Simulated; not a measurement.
# C4H11NSi: molecular dynamics, part 2 of 2

Aim: follow the molecule's vibrations and see whether its bonds hold. The start is relaxed first. Runs: 187 steps of 0.5 fs under a Nosé-Hoover thermostat, set from 400 K to 100 K by a schedule; 120 steps of 4 fs under a Nosé-Hoover thermostat at 400 K. SMILES of the start: CC=C(N)[SiH2]C.

RKS PBE-D4/STO-3G. Earlier steps stand in the parts before.

## 8. Run 2

120 steps of 4 fs under a Nosé-Hoover thermostat at 400 K, from the relaxed start.

input.yaml

```yaml
crystal:
  periodic: [false, false, false]
  atoms:
    - { symbol: C, position_ang: [-1.295851, -1.721057, -1.665887] }
    - { symbol: C, position_ang: [-1.079025, -0.827258, -0.444673] }
    - { symbol: C, position_ang: [0.128491, -0.434202, 0.049699] }
    - { symbol: "N", position_ang: [1.38517, -0.715689, -0.635798] }
    - { symbol: Si, position_ang: [0.27291, 0.708826, 1.532838] }
    - { symbol: C, position_ang: [0.659337, 2.470418, 0.99652] }
    - { symbol: H, position_ang: [-2.20949, -2.335405, -1.542663] }
    - { symbol: H, position_ang: [-1.418692, -1.12725, -2.59766] }
    - { symbol: H, position_ang: [-0.442775, -2.411311, -1.829756] }
    - { symbol: H, position_ang: [-1.99491, -0.471183, 0.055422] }
    - { symbol: H, position_ang: [1.264715, -1.559719, -1.268613] }
    - { symbol: H, position_ang: [2.122952, -0.993185, 0.076602] }
    - { symbol: H, position_ang: [1.344672, 0.221675, 2.394039] }
    - { symbol: H, position_ang: [-0.980354, 0.672933, 2.272584] }
    - { symbol: H, position_ang: [-0.145019, 2.87789, 0.362455] }
    - { symbol: H, position_ang: [1.595691, 2.508893, 0.415917] }
    - { symbol: H, position_ang: [0.773179, 3.135223, 1.869176] }
basis:
  gaussian: { orbitals: STO-3G }
hamiltonian:
  xc: pbe
  dispersion: d4
md:
  timestep: 4.0
  n_steps: 120
  ensemble: nvt_nose_hoover
  temperature: 400.0
  initial_velocities: maxwell_boltzmann
  seed: 779869
scf:
  lower_state_search: "off"
```

The run is started by

```bash
> dft run input.yaml --threads 1 --pin off --max-ram 2048MiB --backend cpu --events-out ev --progress --plain --runs-dir out
```

Output:

```text
Warning: RAYON_NUM_THREADS=1 ignored (pool sized by the plan → 1); use --threads N
Engine: dft, aarch64-unknown-linux-gnu
Functional definition: PBE
  parameter kappa = 0.804
  parameter beta = 0.06672455060314922
  exchange = pbe_x(kappa = kappa, mu = beta*pi^2/3)
  correlation = pbe_c(beta = beta)
these checks for a lower state are left out or cut short: stability, starts, cluster_reference, orbital_swaps, neighbouring_geometries, increment
658 factors; integrals over basis functions are off by at most 1.3e-5 eV
mean field evaluation 1: about -13519.1947 eV, gradient 2.0e1 eV
mean field evaluation 2: about -13518.9237 eV, gradient 2.3e1 eV
mean field evaluation 4: about -13520.4922 eV, gradient 2.1e0 eV
mean field evaluation 8: about -13520.3196 eV, gradient 3.7e-2 eV
mean field -13520.31958627 eV, -496.8625803935 hartree, gradient 9.5e-6 eV, S^2 0.000000; 0 other end points of the search recorded, 0 dependent functions left out
[... from here on, the SCF cycles and remarks between the steps are left out, and one step in 2 is shown ...]
md step     0: t =     0.00 fs  T =   400.0 K  F+E_penalty+E_count = -13520.68951772 eV  E_kin = 0.775560 eV  conserved = -13519.91395772 eV  (13 SCF iters)
md step     1: t =     4.00 fs  T =  1059.2 K  F+E_penalty+E_count = -13519.00078465 eV  E_kin = 2.053625 eV  conserved = -13516.94580382 eV  (18 SCF iters, 9 dispersion substeps)
md step     3: t =    12.00 fs  T = 139768.4 K  F+E_penalty+E_count = -13486.46558015 eV  E_kin = 270.996959 eV  conserved = -13117.94495719 eV  (55 SCF iters, 87 dispersion substeps)
md step     5: t =    20.00 fs  T = 512022.0 K  F+E_penalty+E_count = -13419.13969280 eV  E_kin = 992.759422 eV  conserved = -11079.94193534 eV  (3184 SCF iters, 147 dispersion substeps)
md step     7: t =    28.00 fs  T = 119312.3 K  F+E_penalty+E_count = -13458.32134427 eV  E_kin = 231.334536 eV  conserved = -7162.34655040 eV  (2870 SCF iters, 263 dispersion substeps)
md step     9: t =    36.00 fs  T = 22350.5 K  F+E_penalty+E_count = -13452.59287198 eV  E_kin = 43.335316 eV  conserved = -7128.44825160 eV  (519 SCF iters, 263 dispersion substeps)
[... 6 lines left out ...]
[...]
Error: SIGTERM received: run cancelled behind 1088 evaluations of the mean field
```

It took 14 min on 1 thread of Arm Neoverse V1, shared host.

## 9. Frames and traces

The run was stopped at its time limit after 9 steps, short of the number asked for. What follows covers the steps that were done.

Every step; energies are changes from step 0:

| time (fs) | T (K) | potential energy change (meV/atom) | conserved energy change (meV/atom) |
| --- | --- | --- | --- |
| 0.0 | 400 | 0.0 | 0.00 |
| 4.0 | 1059 | 99.3 | 174.60 |
| 8.0 | 41912 | 1246.8 | 6205.18 |
| 12.0 | 139768 | 2013.2 | 23645.24 |
| 16.0 | 105209 | 2830.2 | 28396.45 |
| 20.0 | 512022 | 5973.5 | 143527.77 |
| 24.0 | 707330 | 3723.4 | 373953.47 |
| 28.0 | 119312 | 3668.7 | 373974.55 |
| 32.0 | 36010 | 3400.6 | 373874.72 |
| 36.0 | 22350 | 4005.7 | 375968.57 |

time (fs), T (K) and a bar:
```
      0.0        400 
      4.0       1059 
      8.0      41912 ##
     12.0     139768 ######
     16.0     105209 ####
     20.0     512022 ######################
     24.0     707330 ##############################
     28.0     119312 #####
     32.0      36010 ##
     36.0      22350 #
```

Bonds that form or break, judged by distance (formed within 1.15 times the sum of covalent radii and held on average over 12 fs, broken when stretched by half; pairs already stretched at the start don't count as bonds):

| time (fs) | bond | event |
| --- | --- | --- |
| 8.0 | N4–H11 | breaks |
| 12.0 | C1–H9 | breaks |
| 12.0 | C2–H10 | breaks |
| 12.0 | N4–H12 | breaks |
| 16.0 | C1–H7 | breaks |
| 16.0 | C1–H8 | breaks |
| 16.0 | C6–H15 | breaks |
| 20.0 | C2–N4 | forms |
| 24.0 | C6–H16 | breaks |
| 24.0 | C6–H17 | breaks |
| 28.0 | Si5–C6 | breaks |
| 32.0 | Si5–H16 | forms |

On run 2: The temperature runs away to 707330 K: the integration has become unstable, and nothing after that is physical.

## 10. Summary of results

The summary covers parts 1 to 2.

| quantity | value |
| --- | --- |
| relaxation of the start | 13 moves, 0.672 eV lower |
| run 1: length | 187 steps of 0.5 fs |
| run 1: temperature, first and last step | 400 and 176 K |
| run 1: temperature, second half | mean 273 K, from 176 to 404 K |
| run 1: potential energy, second half | +21 meV/atom from this run's first step |
| run 1: largest change of the conserved energy | 0.19 meV/atom |
| run 1: bonds formed or broken | 0 |
| run 2: length | 9 steps of 4 fs, cut short |
| run 2: temperature, first and last step | 400 and 22350 K |
| run 2: temperature, second half | mean 279405 K, from 22350 to 707330 K |
| run 2: potential energy, second half | +4154 meV/atom from this run's first step |
| run 2: largest change of the conserved energy | 375968.57 meV/atom |
| run 2: bonds formed or broken | 12 |

Mean temperatures of the second halves: 273 K, none that means anything (unstable run). Bonds changed in run 2 (an artefact of the unstable or too long step). The run was cut short, and these figures cover the steps done. 36 fs on 17 atoms is far too short and small for converged averages. The nuclei move classically, without zero-point motion, which matters most for hydrogen. The basis is very small, so the numbers are rough.
